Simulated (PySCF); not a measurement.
**BBrF2 (SMILES FB(F)Br) at 6 levels**

Wanted: a comparison of 6 runs (BHLYP/aug-cc-pVDZ, M06-L/aug-cc-pVDZ, TPSS/aug-cc-pVDZ, r2SCAN/aug-cc-pVDZ, wB97M-V/aug-cc-pVDZ, wB97X/aug-cc-pVDZ) of BBrF2. 

The results are computed with PySCF 2.14.0.

2 further runs of the same task are left out: 2 set aside as unsound or not needed.

## (1) The system as given

BBrF2: 4 atoms, total charge 0, spin state singlet. As SMILES, `FB(F)Br`. The shape is that of a PBE0-D4/def2-TZVP optimisation.

Bond lengths: F1–B2 1.309 Å, B2–F3 1.309 Å, B2–Br4 1.903 Å. Angles: F1–B2–F3 119.2°, F1–B2–Br4 120.4°, F3–B2–Br4 120.4°.

## (2) A single-point energy at BHLYP/aug-cc-pVDZ (run 1)

job.py

```python
from pyscf import gto, dft

molecule = gto.M(
    atom='''
F   -0.215650  -1.366490  -0.109870
B   -0.127940  -0.063330  -0.022770
F   -1.212420   0.659630  -0.144250
Br   1.556010   0.770190   0.276890
''',
    spin=0,
    charge=0,
    verbose=3,
    max_memory=1860,
    basis='aug-cc-pvdz',
)

calc0 = dft.RKS(molecule, xc='bhandhlyp')
calc0.conv_tol = 1e-10
calc0.grids.level = 5
calc0.kernel()
if not calc0.converged:
    calc0 = calc0.newton().run(calc0.mo_coeff, calc0.mo_occ)

energy = calc0.e_tot
print(f'total energy: {energy:.8f} hartree')
```

Command:

```bash
OMP_NUM_THREADS=1 python job.py
```

What it wrote:

```text
converged SCF energy = -2798.75259566087
total energy: -2798.75259566 hartree
```

Run time: 17 s. Hardware: 1 thread of Arm Neoverse V1, shared host; peak memory 0.55 GiB.

## (3) The energy at M06-L/aug-cc-pVDZ (run 2)

geometry.xyz

```xyz
4
BBrF2
F     -0.215650    -1.366490    -0.109870
B     -0.127940    -0.063330    -0.022770
F     -1.212420     0.659630    -0.144250
Br     1.556010     0.770190     0.276890
```

calc.py

```python
# FB(F)Br
from pyscf import gto, dft

system = gto.M(
    atom='geometry.xyz',
    basis='aug-cc-pvdz',
    max_memory=1860,
    verbose=4,
)

myscf = dft.RKS(system)
myscf.xc = 'm06-l'
myscf.conv_tol = 1e-10
myscf.grids.level = 5
myscf.kernel()
if not myscf.converged:
    myscf = myscf.newton().run(myscf.mo_coeff, myscf.mo_occ)

e_tot = myscf.e_tot
print('E = %.10f Eh' % e_tot)
```

Command:

```bash
OMP_NUM_THREADS=1 python calc.py
```

What it wrote:

```text
PySCF version 2.14.0

[... 72 lines left out ...]
converged SCF energy = -2798.71189132452
E = -2798.7118913245 Eh
```

It took 35 s on 1 thread of Arm Neoverse V1, shared host; peak memory 0.57 GiB.

Runs 3 to 4 aren't shown in full; the table further down has their settings and results.

## (4) A single-point energy at wB97M-V/aug-cc-pVDZ (run 5)

calc.py

```python
from pyscf import gto, dft

mol = gto.M(
    atom='''
F   -0.215650  -1.366490  -0.109870
B   -0.127940  -0.063330  -0.022770
F   -1.212420   0.659630  -0.144250
Br   1.556010   0.770190   0.276890
''',
    max_memory=1860,
    basis='aug-cc-pvdz',
    verbose=3,
)

myscf = dft.RKS(mol)
myscf.xc = 'wb97m-v'
myscf.nlcgrids.level = 1
myscf.grids.level = 5
myscf.conv_tol = 1e-10
myscf.kernel()
if not myscf.converged:
    myscf = myscf.newton().run(myscf.mo_coeff, myscf.mo_occ)

e_tot = myscf.e_tot
print('E = %.10f Eh' % e_tot)
```

Command:

```bash
OMP_NUM_THREADS=1 python calc.py
```

What it wrote:

```text
converged SCF energy = -2798.64992481391
E = -2798.6499248139 Eh
```

Run time: 76 s. Hardware: 1 thread of Arm Neoverse V1, shared host; peak memory 0.57 GiB.

## (5) The energy at wB97X/aug-cc-pVDZ (run 6)

run.py

```python
# FB(F)Br
from pyscf import gto, dft

mol = gto.Mole()
mol.atom = '''
F   -0.215650  -1.366490  -0.109870
B   -0.127940  -0.063330  -0.022770
F   -1.212420   0.659630  -0.144250
Br   1.556010   0.770190   0.276890
'''
mol.basis = 'aug-cc-pvdz'
mol.verbose = 4
mol.charge = 0
mol.max_memory = 1860
mol.build()

ks = dft.RKS(mol)
ks.xc = 'wb97x'
ks.conv_tol = 1e-10
ks.grids.level = 5
ks.kernel()
if not ks.converged:
    ks = ks.newton().run(ks.mo_coeff, ks.mo_occ)

etot = ks.e_tot
print('Final energy', etot)
```

Command:

```bash
OMP_NUM_THREADS=1 python run.py
```

What it wrote:

```text
PySCF version 2.14.0

[... 71 lines left out ...]
converged SCF energy = -2798.82017566198
Final energy -2798.82017566198
```

It took 33 s on 1 thread of Arm Neoverse V1, shared host; peak memory 0.55 GiB.

## (6) All runs side by side

```
run                level  nlc grid   energy (Eh)  dipole moment (D)  HOMO energy (eV)  LUMO energy (eV)  wall time
  1    BHLYP/aug-cc-pVDZ         –  -2798.752596               0.29            -10.31              0.15       17 s
  2    M06-L/aug-cc-pVDZ         –  -2798.711891               0.22             -7.98             -1.07       35 s
  3     TPSS/aug-cc-pVDZ         –  -2798.768417               0.17             -7.83             -1.40       33 s
  4   r2SCAN/aug-cc-pVDZ         –  -2798.729946               0.17             -8.08             -1.12       32 s
  5  wB97M-V/aug-cc-pVDZ         1  -2798.649925               0.20            -11.39              0.48       76 s
  6    wB97X/aug-cc-pVDZ         –  -2798.820176               0.20            -11.51              1.35       33 s
```

## (7) Summary of results

```
            quantity           value
 run 6: total energy  -2798.82018 Eh
run 6: dipole moment          0.20 D
  run 6: HOMO energy       -11.51 eV
  run 6: LUMO energy         1.35 eV
run 6: HOMO–LUMO gap        12.87 eV
```

The dipole moment (its size) runs from 0.17 D (r2SCAN/aug-cc-pVDZ) to 0.29 D (BHLYP/aug-cc-pVDZ). The HOMO–LUMO gap runs from 6.43 eV (TPSS/aug-cc-pVDZ) to 12.87 eV (wB97X/aug-cc-pVDZ). Totals of different functionals can't be ranked against each other. All runs together took 3.8 min, the longest 76 s.
